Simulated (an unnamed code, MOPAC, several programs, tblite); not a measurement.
Energy against volume for CsH built on the h-MgO prototype, at fixed shape and fractional coordinates, computed by several methods (PBE and r2SCAN, where shown, with plane waves in the unnamed code); the cell shown is that of r2SCAN. With free coordinates or axes held, a curve is too stiff, and on another method's shape its minimum isn't the method's own volume. It is hexagonal, P6_3/mmc (No. 194); a = 5.339 Å, c = 6.352 Å in the conventional setting, 39.20 Å³ an atom. Cs has 5 H at 3.08–3.18 Å; H has 5 Cs at 3.08–3.18 Å. All values are calculated for a non-magnetic cell, which may be hypothetical. Energies count from each curve's lowest point; fits are third-order Birch-Murnaghan.

```xyz
4
Lattice="5.3394 0.0000 0.0000 -2.6697 4.6240 0.0000 0.0000 0.0000 6.3516" Properties=species:S:1:pos:R:3 pbc="T T T"
Cs    0.0000    3.0827    1.5879
Cs    2.6697    1.5413    4.7637
H     2.6697    1.5413    1.5879
H     0.0000    3.0827    4.7637
```

light PBE (260 eV, its own mesh), on the shape of the cell shown:
```tsv
V (Å³/atom)	E (meV/atom)
36.068	11.20
37.636	3.83
39.204	0.22
40.772	0.00
42.340	1.15
43.909	6.21
```

PM7 (MOPAC), on the shape of the cell shown, as a cluster of 32 atoms at the zone centre:

| V (Å³/atom) | E (meV/atom) |
| --- | --- |
| 34.500 | 0.00 |
| 36.852 | 167.45 |
| 39.204 | 331.33 |
| 41.556 | 484.94 |
| 43.909 | 627.33 |

The lowest point is an end point, so the minimum isn't bracketed.

GFN2-xTB (tblite), on the shape of the cell shown, as a cluster of 32 atoms at the zone centre:
```
V (Å³/atom)  E (meV/atom)
     34.500         80.49
     36.852         63.16
     39.204         43.15
     41.556         21.11
     43.909          0.00
```
The lowest point is an end point, so the minimum isn't bracketed.

Q: PBE, on the shape of its own relaxed cell, gives

| V (Å³/atom) | E (meV/atom) |
| --- | --- |
| 37.272 | 3.56 |
| 38.461 | 0.85 |
| 39.651 | 0.00 |
| 40.840 | 0.78 |
| 42.030 | 2.96 |

What equilibrium volume and bulk modulus follow?

A: V₀ = 39.65 Å³ an atom and B₀ = 7 GPa.

r2SCAN, on the shape of its own relaxed cell:

| V (Å³/atom) | E (meV/atom) |
| --- | --- |
| 36.852 | 3.72 |
| 38.028 | 0.91 |
| 39.204 | 0.00 |
| 40.380 | 0.76 |
| 41.556 | 2.97 |

V₀ = 39.23 Å³ an atom and B₀ = 8 GPa.

Wall time of the runs, where recorded: PBE single point in the unnamed code (11 runs, 4 atoms), 0.4 to 1.4 s each on 2 threads; r2SCAN single point in the unnamed code (5 runs, 4 atoms), 2.6 to 3 s each on 2 threads. They ran on Intel Xeon Platinum 8488C (Sapphire Rapids). Each time covers all that its run computed. The hosts were shared, and the unnamed code was a development build.
